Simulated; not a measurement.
# NbSn2: one candidate structure

Aim: relax NbSn2 from this start, AlB2 type (P6/mmm, No. 191), and see where it ends.

Computed with an electronic-structure code (DFT PBE, scalar-relativistic, plane waves, PAW, unless a step's input says otherwise).

## 1. The starting structure

It takes space group P6/mmm (No. 191, hexagonal). The conventional cell has a = 4.098 Å, b = 4.098 Å, c = 4.424 Å, α = 90.00°, β = 90.00°, γ = 120.00°. Around Nb (site symmetry 6/mmm) lie 12 Sn at 3.24 Å. Sn (site symmetry -6m2) has 3 Sn at 2.37 Å as nearest neighbours.

As a file:

```
CELL_PARAMETERS angstrom
4.09758 0.00000 0.00000
-2.04879 3.54861 0.00000
0.00000 0.00000 4.42430
ATOMIC_POSITIONS crystal
Nb 0.00000 0.00000 0.00000
Sn 0.33333 0.66667 0.50000
Sn 0.66667 0.33333 0.50000
```

## 2. A first look at the start

Input file input.yaml:

```yaml
crystal:
  lattice:
    - [4.0975834228, 0.0, 0.0]
    - [-2.0487917114, 3.5486113383, 0.0]
    - [0.0, 0.0, 4.4243010379]
  atoms:
    - { symbol: Nb, position: [0.0, 0.0, 0.0] }
    - { symbol: Sn, position: [0.3333333333, 0.6666666667, 0.5] }
    - { symbol: Sn, position: [0.6666666667, 0.3333333333, 0.5] }
basis:
  ecutwfc: 420
kpoints:
  mp_grid: { grid: [6, 6, 4] }
hamiltonian:
  xc: pbe
scf:
  occupations: { method: gaussian, width: 0.1 }
  lower_state_search: "off"
output:
  forces: true
  stress: true
  eigenvalues: true
```

Launch:

```bash
dft run input.yaml --threads 1 --pin off --max-ram 2560MiB --backend cpu --events-out ev --progress --plain --runs-dir out
```

The log of the run (excerpt; [...] marks lines left out):

```text
Warning: RAYON_NUM_THREADS=1 ignored (pool sized by the plan → 1); use --threads N
[...]
Pseudopotentials: kind: paw
Pseudopotential: Nb, paw, valence charge 13, recommended cutoff 420 eV (normal), Nb.paw
Pseudopotential: Sn, paw, valence charge 14, recommended cutoff 420 eV (normal), Sn.paw
Functional definition: PBE
[...]
Crystal: 3 atoms, lattice volume = 64.333 Å³
Basis set: ecut = 420 eV, 1251 PW (Γ), exchange–correlation on 60×60×60 points (8 copies of the dense FFT grid, shifted against one another)
Bands: 25, of which v1, the nominal top of the filled ones, is band 21 counted from 1 (20 counted from 0)
Symmetry: 24 space group operations
Space group: P6/mmm (ITA 191), of the structure as read, at distance tolerance 4.0e-5 Å
[...]
SCF iter   7: F=-16594.407682 eV  HF=-16594.407682 eV  |F-HF|=1.31e-9  |Δ(HF+E_count)|=   2.71e-8  Δρ=4.05e-6  dr2=7.70e-9  ethr=2.44e-10  ⟨swp⟩=5.5  Hψ=1978  notcnv=0
[...]
SCF converged after 7 iterations
Free energy (F): -16594.407682 eV
[...]
E sigma→0 (E₀):  -16594.399113 eV
Entropy (-TS):   -0.017139 eV (-5.713 meV/atom)
Fermi energy:    15.482929 eV
[...]
--- Forces (eV/Å), atoms counted from 1 ---
  atom   1  Nb     0.00000000     0.00000000     0.00000000
  atom   2  Sn    -0.00000000    -0.00000000     0.00000000
  atom   3  Sn    -0.00000000     0.00000000     0.00000000
[...]
--- Stress (GPa, compression-positive) ---
       47.910156      -0.000000       0.000000
        0.000000      47.910156       0.000000
        0.000000       0.000000      -8.554172
  P = ⅓ Tr σ = 29.0887 GPa (290.887 kbar)
--- Band table (eV; the first three rows and the last of 21) ---
[... band rows left out ...]
[...]
```

Wall time 2.1 s (1 thread of Arm Neoverse V1, shared host); peak memory 0.33 GiB.

Read-out: pressure 29.1 GPa, largest force 0.00 eV/Å, gap on this mesh none (metal). Stress or forces are large, so a loose relaxation on a coarse mesh comes first.

## 3. Rough relaxation on the coarse mesh

input.yaml, as its differences from that of step 2:

```diff
@@ -22 +22,6 @@
   eigenvalues: true
+relax:
+  adjacent_minimum: "off"
+  f_tol: 0.04
+  max_steps: 70
+  cell: { stress_tol: 0.4 }
```

Launch:

```bash
dft run input.yaml --threads 1 --pin off --max-ram 2560MiB --backend cpu --events-out ev --progress --plain --runs-dir out
```

The log of the run:

```text
Warning: RAYON_NUM_THREADS=1 ignored (pool sized by the plan → 1); use --threads N
Engine: dft, aarch64-unknown-linux-gnu
[... 4 set-up lines as earlier in the session ...]
  parameter kappa = 0.804
  parameter beta = 0.06672455060314922
  exchange = pbe_x(kappa = kappa, mu = beta*pi^2/3)
  correlation = pbe_c(beta = beta)
Crystal: 3 atoms, lattice volume = 64.333 Å³
Basis set: ecut = 420 eV, 1251 PW (Γ), exchange–correlation on 60×60×60 points (8 copies of the dense FFT grid, shifted against one another)
Bands: 25, of which v1, the nominal top of the filled ones, is band 21 counted from 1 (20 counted from 0)
[... 2 set-up lines as earlier in the session ...]
k-points: 21 of 144
Non-local potential: Nb, projectors of the file, l = 0: 3, l = 1: 2, l = 2: 2, l = 3: 1
Non-local potential: Sn, projectors of the file, l = 0: 2, l = 1: 2, l = 2: 2, l = 3: 2
PAW form: soft (Blöchl's): semilocal exchange-correlation on the pseudo side does not see the compensation charge
PAW one-centre angular grid: Nb, 590 points (default); XC on 64 Gauss nodes
PAW one-centre angular grid: Sn, 590 points (default); XC on 64 Gauss nodes
Initial density: superposition of atomic densities (neutral atoms: chi_scale 0, normalization atom), corrected by the library's trained network
Initial wavefunctions: pseudopotential atomic-orbital guess
Functional: x = pbe(κ = 0.804, μ = 0.2195149727645171), c = pbe(β = 0.06672455060314922)
SCF iter   1: F=—  HF=-16594.419843 eV  |F-HF|=—  |Δ(HF+E_count)|=         —  Δρ=9.77e-3  dr2=9.09e-2  ethr=1.77e-3  ⟨swp⟩=6.2  Hψ=2438  notcnv=0
preconditioner: auto → Kerker (q_TF=auto, 2.531 Å⁻¹)  [metal: Δε(μ)=0.025 eV  Ē_g=17.086 eV  σ=0.100 eV  W_gap=0.14  n_scr=20 (ndim 8)  ℏωp=26.6 eV  f_vac=0.000  D(μ)=3.55/eV (n_scr^D=28)]
SCF iter   2: F=—  HF=-16594.407511 eV  |F-HF|=—  |Δ(HF+E_count)|=   1.23e-2  Δρ=3.40e-3  dr2=4.55e-3  ethr=2.22e-4  ⟨swp⟩=1.7  Hψ=727  notcnv=0
SCF iter   3: F=—  HF=-16594.407641 eV  |F-HF|=—  |Δ(HF+E_count)|=   1.30e-4  Δρ=1.62e-3  dr2=1.15e-3  ethr=1.11e-5  ⟨swp⟩=1.1  Hψ=528  notcnv=0
SCF iter   4: F=—  HF=-16594.407674 eV  |F-HF|=—  |Δ(HF+E_count)|=   3.25e-5  Δρ=2.35e-4  dr2=3.82e-5  ethr=2.80e-6  ⟨swp⟩=2.4  Hψ=721  notcnv=0  defer=1
SCF iter   5: F=—  HF=-16594.407682 eV  |F-HF|=—  |Δ(HF+E_count)|=   8.66e-6  Δρ=8.28e-5  dr2=3.68e-6  ethr=9.32e-8  ⟨swp⟩=2.1  Hψ=673  notcnv=0
SCF iter   6: F=—  HF=-16594.407682 eV  |F-HF|=—  |Δ(HF+E_count)|=   7.24e-8  Δρ=2.01e-5  dr2=3.46e-7  ethr=8.98e-9  ⟨swp⟩=2.3  Hψ=810  notcnv=0  defer=1
SCF iter   7: F=-16594.407682 eV  HF=-16594.407682 eV  |F-HF|=1.30e-9  |Δ(HF+E_count)|=   2.71e-8  Δρ=4.05e-6  dr2=7.70e-9  ethr=2.44e-10  ⟨swp⟩=5.4  Hψ=1977  notcnv=0
SCF 1 converged in 7 iterations: F = -16594.407682 eV  dr2 = 7.70e-9
relax step   1: F+E_penalty+E_count = -16594.40768248 eV  Δ(F+E_penalty+E_count) = +0.000e0 eV  max|allowed force component| = 3.701e-17 eV/Å  Δτ_max = 0.0000 Å  P = +29.089 GPa  Ω = 64.333 Å³  (7 SCF iters, dr2 threshold 1.00e-7 eV, accepted)
Crystal: 3 atoms, lattice volume = 69.802 Å³
Basis set: ecut = 420 eV, 1353 PW (Γ), exchange–correlation on 60×60×60 points (8 copies of the dense FFT grid, shifted against one another)
Initial density: handed on by an earlier stage of this run
Initial wavefunctions: those handed on with the density
iter 1 solved again at ethr=2.81e-4 eV; its pass at ethr=3.10e-3 eV (dr2=1.15e-1 eV) is discarded
SCF iter   1: F=—  HF=-16595.955113 eV  |F-HF|=—  |Δ(HF+E_count)|=         —  Δρ=1.24e-2  dr2=1.14e-1  ethr=2.81e-4  ⟨swp⟩=1.0  Hψ=3218  notcnv=0
preconditioner: auto → Kerker (q_TF=auto, 2.497 Å⁻¹)  [metal: Δε(μ)=0.073 eV  Ē_g=16.796 eV  σ=0.100 eV  W_gap=0.37  n_scr=20 (ndim 8)  ℏωp=25.5 eV  f_vac=0.000  D(μ)=3.92/eV (n_scr^D=28)]
SCF iter   2: F=—  HF=-16595.939594 eV  |F-HF|=—  |Δ(HF+E_count)|=   1.55e-2  Δρ=5.94e-3  dr2=1.51e-2  ethr=2.79e-4  ⟨swp⟩=2.0  Hψ=606  notcnv=0
SCF iter   3: F=—  HF=-16595.938803 eV  |F-HF|=—  |Δ(HF+E_count)|=   7.91e-4  Δρ=2.21e-3  dr2=2.94e-3  ethr=3.69e-5  ⟨swp⟩=1.2  Hψ=530  notcnv=0
SCF iter   4: F=—  HF=-16595.938827 eV  |F-HF|=—  |Δ(HF+E_count)|=   2.39e-5  Δρ=4.99e-4  dr2=1.96e-4  ethr=7.18e-6  ⟨swp⟩=2.0  Hψ=622  notcnv=0
SCF iter   5: F=—  HF=-16595.938847 eV  |F-HF|=—  |Δ(HF+E_count)|=   1.98e-5  Δρ=1.35e-4  dr2=1.96e-5  ethr=4.79e-7  ⟨swp⟩=2.2  Hψ=691  notcnv=0
SCF iter   6: F=—  HF=-16595.938847 eV  |F-HF|=—  |Δ(HF+E_count)|=   3.49e-7  Δρ=3.55e-5  dr2=1.15e-6  ethr=4.79e-8  ⟨swp⟩=2.0  Hψ=642  notcnv=0
SCF iter   7: F=-16595.938847 eV  HF=-16595.938847 eV  |F-HF|=2.65e-8  |Δ(HF+E_count)|=   4.40e-8  Δρ=6.67e-6  dr2=3.87e-8  ethr=7.32e-10  ⟨swp⟩=6.3  Hψ=2222  notcnv=0
SCF 2 converged in 7 iterations: F = -16595.938847 eV  dr2 = 3.87e-8
relax step   2: F+E_penalty+E_count = -16595.93884699 eV  Δ(F+E_penalty+E_count) = -1.531e0 eV  max|allowed force component| = 1.619e-17 eV/Å  Δτ_max = 0.0000 Å  P = +13.494 GPa  Ω = 69.802 Å³  energy of the carried Pulay correction = -2.553e-3 eV  (7 SCF iters, dr2 threshold 3.00e-7 eV, accepted)
Crystal: 3 atoms, lattice volume = 71.966 Å³
Basis set: ecut = 420 eV, 1387 PW (Γ), exchange–correlation on 60×60×60 points (8 copies of the dense FFT grid, shifted against one another)
iter 1 solved again at ethr=7.57e-5 eV; its pass at ethr=3.10e-3 eV (dr2=3.11e-2 eV) is discarded
SCF iter   1: F=—  HF=-16596.988556 eV  |F-HF|=—  |Δ(HF+E_count)|=         —  Δρ=6.21e-3  dr2=3.04e-2  ethr=7.57e-5  ⟨swp⟩=1.3  Hψ=3287  notcnv=0
preconditioner: auto → Kerker (q_TF=auto, 2.484 Å⁻¹)  [metal: Δε(μ)=0.046 eV  Ē_g=16.334 eV  σ=0.100 eV  W_gap=0.25  n_scr=20 (ndim 8)  ℏωp=25.1 eV  f_vac=0.000  D(μ)=4.02/eV (n_scr^D=28)]
SCF iter   2: F=—  HF=-16596.985431 eV  |F-HF|=—  |Δ(HF+E_count)|=   3.12e-3  Δρ=3.48e-3  dr2=8.39e-3  ethr=7.42e-5  ⟨swp⟩=1.8  Hψ=560  notcnv=0
SCF iter   3: F=—  HF=-16596.984608 eV  |F-HF|=—  |Δ(HF+E_count)|=   8.23e-4  Δρ=1.64e-3  dr2=2.64e-3  ethr=2.05e-5  ⟨swp⟩=1.2  Hψ=529  notcnv=0
SCF iter   4: F=—  HF=-16596.984173 eV  |F-HF|=—  |Δ(HF+E_count)|=   4.36e-4  Δρ=3.19e-4  dr2=7.04e-5  ethr=6.45e-6  ⟨swp⟩=2.0  Hψ=648  notcnv=0
SCF iter   5: F=—  HF=-16596.984173 eV  |F-HF|=—  |Δ(HF+E_count)|=   1.64e-7  Δρ=1.19e-4  dr2=9.03e-6  ethr=1.72e-7  ⟨swp⟩=2.0  Hψ=935  notcnv=0
SCF iter   6: F=—  HF=-16596.984172 eV  |F-HF|=—  |Δ(HF+E_count)|=   7.77e-7  Δρ=2.70e-5  dr2=5.10e-7  ethr=2.20e-8  ⟨swp⟩=2.1  Hψ=789  notcnv=0
SCF iter   7: F=-16596.984172 eV  HF=-16596.984172 eV  |F-HF|=2.21e-8  |Δ(HF+E_count)|=   1.15e-7  Δρ=5.61e-6  dr2=3.66e-8  ethr=7.32e-10  ⟨swp⟩=5.9  Hψ=2017  notcnv=0
SCF 3 converged in 7 iterations: F = -16596.984172 eV  dr2 = 3.66e-8
relax step   3: F+E_penalty+E_count = -16596.98417205 eV  Δ(F+E_penalty+E_count) = -1.045e0 eV  max|allowed force component| = 4.009e-17 eV/Å  Δτ_max = 0.0000 Å  P = +5.742 GPa  Ω = 71.966 Å³  energy of the carried Pulay correction = -3.629e-3 eV  (7 SCF iters, dr2 threshold 3.00e-7 eV, accepted)
[... from here on, the SCF cycles and remarks between the steps are left out ...]
relax step   4: F+E_penalty+E_count = -16597.57430119 eV  Δ(F+E_penalty+E_count) = -5.901e-1 eV  max|allowed force component| = 4.626e-17 eV/Å  Δτ_max = 0.0000 Å  P = +2.788 GPa  Ω = 72.057 Å³  energy of the carried Pulay correction = -3.802e-3 eV  (6 SCF iters, dr2 threshold 3.00e-7 eV, accepted)
relax step   5: F+E_penalty+E_count = -16598.05113745 eV  Δ(F+E_penalty+E_count) = -4.768e-1 eV  max|allowed force component| = 5.243e-17 eV/Å  Δτ_max = 0.0000 Å  P = +0.995 GPa  Ω = 71.120 Å³  energy of the carried Pulay correction = -3.532e-3 eV  (6 SCF iters, dr2 threshold 3.00e-7 eV, accepted)
relax step   6: F+E_penalty+E_count = -16598.48901132 eV  Δ(F+E_penalty+E_count) = -4.379e-1 eV  max|allowed force component| = 7.401e-17 eV/Å  Δτ_max = 0.0000 Å  P = -0.164 GPa  Ω = 69.317 Å³  energy of the carried Pulay correction = -2.872e-3 eV  (7 SCF iters, dr2 threshold 3.00e-7 eV, accepted)
relax step   7: F+E_penalty+E_count = -16599.02087279 eV  Δ(F+E_penalty+E_count) = -5.319e-1 eV  max|allowed force component| = 1.480e-16 eV/Å  Δτ_max = 0.0000 Å  P = -0.315 GPa  Ω = 66.969 Å³  energy of the carried Pulay correction = -1.940e-3 eV  (6 SCF iters, dr2 threshold 3.00e-7 eV, accepted)
relax step   8: F+E_penalty+E_count = -16599.44323609 eV  Δ(F+E_penalty+E_count) = -4.224e-1 eV  max|allowed force component| = 1.264e-16 eV/Å  Δτ_max = 0.0000 Å  P = +1.448 GPa  Ω = 64.346 Å³  energy of the carried Pulay correction = -8.406e-4 eV  (7 SCF iters, dr2 threshold 3.00e-7 eV, accepted)
relax step   9: F+E_penalty+E_count = -16599.51967497 eV  Δ(F+E_penalty+E_count) = -7.644e-2 eV  max|allowed force component| = 7.401e-17 eV/Å  Δτ_max = 0.0000 Å  P = +3.288 GPa  Ω = 63.188 Å³  energy of the carried Pulay correction = -3.952e-4 eV  (6 SCF iters, dr2 threshold 3.00e-7 eV, accepted)
relax step  10: F+E_penalty+E_count = -16599.53042618 eV  Δ(F+E_penalty+E_count) = -1.075e-2 eV  max|allowed force component| = 5.551e-17 eV/Å  Δτ_max = 0.0000 Å  P = -1.461 GPa  Ω = 65.626 Å³  energy of the carried Pulay correction = -1.554e-3 eV  (6 SCF iters, dr2 threshold 3.00e-7 eV, accepted)
relax step  11: F+E_penalty+E_count = -16599.54358694 eV  Δ(F+E_penalty+E_count) = -1.316e-2 eV  max|allowed force component| = 7.401e-17 eV/Å  Δτ_max = 0.0000 Å  P = +0.014 GPa  Ω = 64.806 Å³  energy of the carried Pulay correction = -1.144e-3 eV  (5 SCF iters, dr2 threshold 3.00e-7 eV, accepted)
relax step  12: F+E_penalty+E_count = -16599.62782229 eV  Δ(F+E_penalty+E_count) = -8.424e-2 eV  max|allowed force component| = 8.327e-17 eV/Å  Δτ_max = 0.0000 Å  P = +1.899 GPa  Ω = 64.806 Å³  stress off target by 2.79e0 GPa  SCF on the basis re-selected at this cell (its energy is not comparable with the rows above)  (6 SCF iters)
relax step  13: F+E_penalty+E_count = -16599.64228147 eV  Δ(F+E_penalty+E_count) = -1.446e-2 eV  max|allowed force component| = 6.168e-17 eV/Å  Δτ_max = 0.0000 Å  P = +0.580 GPa  Ω = 65.828 Å³  energy of the carried Pulay correction = -3.003e-4 eV  (5 SCF iters, dr2 threshold 3.00e-7 eV, accepted)
relax step  14: F+E_penalty+E_count = -16599.64382256 eV  Δ(F+E_penalty+E_count) = -1.541e-3 eV  max|allowed force component| = 3.701e-17 eV/Å  Δτ_max = 0.0000 Å  P = +0.048 GPa  Ω = 66.290 Å³  energy of the carried Pulay correction = -4.386e-4 eV  (5 SCF iters, dr2 threshold 3.00e-7 eV, accepted)
iter 1 solved again at ethr=1.22e-7 eV; its pass at ethr=3.10e-3 eV (dr2=5.00e-5 eV) is discarded
SCF iter   1: F=—  HF=-16599.644284 eV  |F-HF|=—  |Δ(HF+E_count)|=         —  Δρ=3.86e-5  dr2=1.49e-7  ethr=1.22e-7  ⟨swp⟩=3.3  Hψ=3644  notcnv=0
preconditioner: auto → Kerker (q_TF=auto, 2.518 Å⁻¹)  [metal: Δε(μ)=0.068 eV  Ē_g=16.455 eV  σ=0.100 eV  W_gap=0.37  n_scr=14 (ndim 8)  ℏωp=26.2 eV  f_vac=0.000  D(μ)=3.19/eV (n_scr^D=32)]
SCF iter   2: F=—  HF=-16599.644292 eV  |F-HF|=—  |Δ(HF+E_count)|=   7.72e-6  Δρ=1.99e-5  dr2=4.07e-8  ethr=3.62e-10  ⟨swp⟩=2.0  Hψ=946  notcnv=0
SCF iter   3: F=—  HF=-16599.644292 eV  |F-HF|=—  |Δ(HF+E_count)|=   2.32e-7  Δρ=3.72e-6  dr2=3.92e-9  ethr=9.93e-11  ⟨swp⟩=2.7  Hψ=992  notcnv=0
SCF iter   4: F=-16599.644292 eV  HF=-16599.644292 eV  |F-HF|=7.28e-11  |Δ(HF+E_count)|=   4.14e-9  Δρ=5.92e-7  dr2=2.83e-10  ethr=4.68e-12  ⟨swp⟩=5.2  Hψ=1842  notcnv=0
SCF 15 converged in 4 iterations: F = -16599.644292 eV  dr2 = 2.83e-10
relax step  15: F+E_penalty+E_count = -16599.64429185 eV  Δ(F+E_penalty+E_count) = -4.693e-4 eV  max|allowed force component| = 8.018e-17 eV/Å  Δτ_max = 0.0000 Å  P = +0.043 GPa  Ω = 66.290 Å³  stress off target by 6.63e-2 GPa  SCF on the basis re-selected at this cell (its energy is not comparable with the rows above)  (4 SCF iters)
basis re-selected at this cell: Δ(F+E_penalty+E_count) = -4.693e-4 eV, ΔP = -0.005 GPa vs the last step (what re-selecting the basis moved, of the pressure what is left beyond the Pulay correction that the steps carried, after the strain that the cell walked since its last selection, with what the two solves' SCF thresholds leave and, on support functions, any second-order correction that the steps lacked; it is no measure of the basis error at this ecutwfc). This SCF's stress stands 6.63e-2 GPa from its target on what of the cell is left free (relax.cell.stress_tol is 4.00e-1 GPa) and its largest allowed force component is 8.02e-17 eV/Å (relax.f_tol is 4.00e-2 eV/Å): within both
SCF converged after 4 iterations
Free energy (F): -16599.644292 eV
Harris-Foulkes:  -16599.644292 eV  (|F-HF|=7.28e-11)
Internal energy: -16599.628327 eV  (E = F + TS)
E sigma→0 (E₀):  -16599.636309 eV
Entropy (-TS):   -0.015965 eV (-5.322 meV/atom)
Fermi energy:    14.448766 eV
--- Per-component energies (eV) ---
  E_band       = -191.716390
  E_kinetic    = 767.019193
  E_local      = -2187.602740  (includes V_loc(G=0)·N_el)
  E_nonlocal   = 57.326656
  E_hartree    = 1198.834329
  E_xc         = -939.490349
  E_vxc        = -403.887276  (∫ρ·V_xc dr)
  E_paw        = -11349.004522  (= ΣΔE_a)
  E_vpaw       = -822.240512  (= ΣTr[D̂ρ^β])
  E_aug_tail   = 0.000008  (compensation charges beyond the density's cutoff)
  E_ewald      = -4146.710901
  E_smearing   = -0.015965  (= −TS)
  E_closure    = 0.000000  (closes the sum)
  Σ components = -16599.644292   (vs F -16599.644292, Δ=0.00e0)
--- Forces (eV/Å), atoms counted from 1 ---
  atom   1  Nb    -0.00000000    -0.00000000     0.00000000
  atom   2  Sn     0.00000000     0.00000000     0.00000000
  atom   3  Sn    -0.00000000    -0.00000000     0.00000000
  max |Σ_I F_I| component: 9.25e-18 eV/Å
--- Stress (GPa, compression-positive) ---
        0.031622       0.000000       0.000000
       -0.000000       0.031622       0.000000
        0.000000       0.000000       0.066278
  P = ⅓ Tr σ = 0.0432 GPa (0.432 kbar)
--- Band table (eV; the first three rows and the last of 21) ---
  k-point 0: bands = ["-40.8412", "-16.9608", "-16.9608", "-16.4262", "-7.5697", "-7.3968", "-7.2798", "-7.2798", "-7.1643", "-7.1643", "-7.1379", "-7.1379", "-7.0668", "-7.0668", "2.7465", "8.8333", "10.0142", "10.0142", "12.1102", "13.8832", "13.8832", "16.4708", "16.4708", "17.1265", "17.1265"]
  k-point 1: bands = ["-40.8052", "-16.9209", "-16.9209", "-16.7768", "-7.3497", "-7.2764", "-7.2764", "-7.2571", "-7.2571", "-7.1503", "-7.1475", "-7.1475", "-7.1278", "-7.1278", "3.9018", "9.9016", "11.1281", "11.1281", "12.8384", "12.9801", "12.9801", "15.4692", "16.6364", "16.6364", "17.4413"]
  k-point 2: bands = ["-40.7688", "-17.1115", "-16.8806", "-16.8806", "-7.3630", "-7.3630", "-7.2574", "-7.2574", "-7.2213", "-7.2213", "-7.1286", "-7.1232", "-7.1232", "-6.8978", "6.6447", "8.5166", "12.1775", "12.1775", "13.3165", "13.4391", "13.9058", "13.9058", "14.1044", "14.1044", "17.9786"]
  k-point 20: bands = ["-40.7688", "-17.1106", "-16.8821", "-16.8821", "-7.3829", "-7.3801", "-7.2920", "-7.2920", "-7.2451", "-7.2451", "-7.2048", "-6.9855", "-6.9550", "-6.9550", "8.0190", "8.0190", "10.4623", "10.4623", "11.8942", "14.1292", "14.1454", "14.1454", "15.2903", "15.2903", "19.3759"]
--- Relaxed structure (13 steps of the walk, 13 accepted, 2 SCFs on fresh bases) ---
  F+E_penalty+E_count = -16599.64429185 eV   max|allowed force component| = 8.018e-17 eV/Å   (the final SCF, on the basis selected at the relaxed cell)
  cell:  # Å, volume = 66.2902 Å³
    - [5.097950899023769, -6.5650302551245e-34, 0.0]
    - [-2.5489754495118846, 4.414954985800302, 0.0]
    - [0.0, 0.0, 2.9452838249029263]
  atoms:
    - { symbol: Nb, position: [-7.457527752674045e-35, 1.502865980745616e-35, 0.0] }
    - { symbol: Sn, position: [0.3333333333333333, 0.6666666666666666, 0.5] }
    - { symbol: Sn, position: [0.6666666666666666, 0.3333333333333333, 0.5] }
```

Wall time 34 s (1 thread of Arm Neoverse V1, shared host); peak memory 0.35 GiB.

Relaxation path:

```csv
step,E - E(step 1) (eV/cell),largest force component (eV/Å),pressure (GPa),volume (Å³)
1,0.0000,0.0000,29.09,64.33
2,-1.5312,0.0000,13.49,69.80
3,-2.5765,0.0000,5.74,71.97
4,-3.1666,0.0000,2.79,72.06
5,-3.6435,0.0000,0.99,71.12
6,-4.0813,0.0000,-0.16,69.32
7,-4.6132,0.0000,-0.32,66.97
8,-5.0356,0.0000,1.45,64.35
9,-5.1120,0.0000,3.29,63.19
10,-5.1227,0.0000,-1.46,65.63
11,-5.1359,0.0000,0.01,64.81
12,-5.2201,0.0000,1.90,64.81
13,-5.2346,0.0000,0.58,65.83
14,-5.2361,0.0000,0.05,66.29
15,-5.2366,0.0000,0.04,66.29
```

Step 1 is the start. Steps 12, 15 each repeat the geometry before them on a plane-wave basis chosen anew, so the energy can jump there without any move.

|  | before | after | change |
| --- | --- | --- | --- |
| a (Å) | 4.098 | 5.098 | +24.4 % |
| b (Å) | 4.098 | 5.098 | +24.4 % |
| c (Å) | 4.424 | 2.945 | -33.4 % |
| volume (Å³/atom) | 21.44 | 22.10 | +3.0 % |
| shortest distance (Å) | 2.366 | 2.943 | +24.4 % |
| space group (0.01 Å) | P6/mmm | P6/mmm | same |

The run keeps the 24 symmetry operations of the start, so it could not have lowered the symmetry.

[end of part 1 of 3]
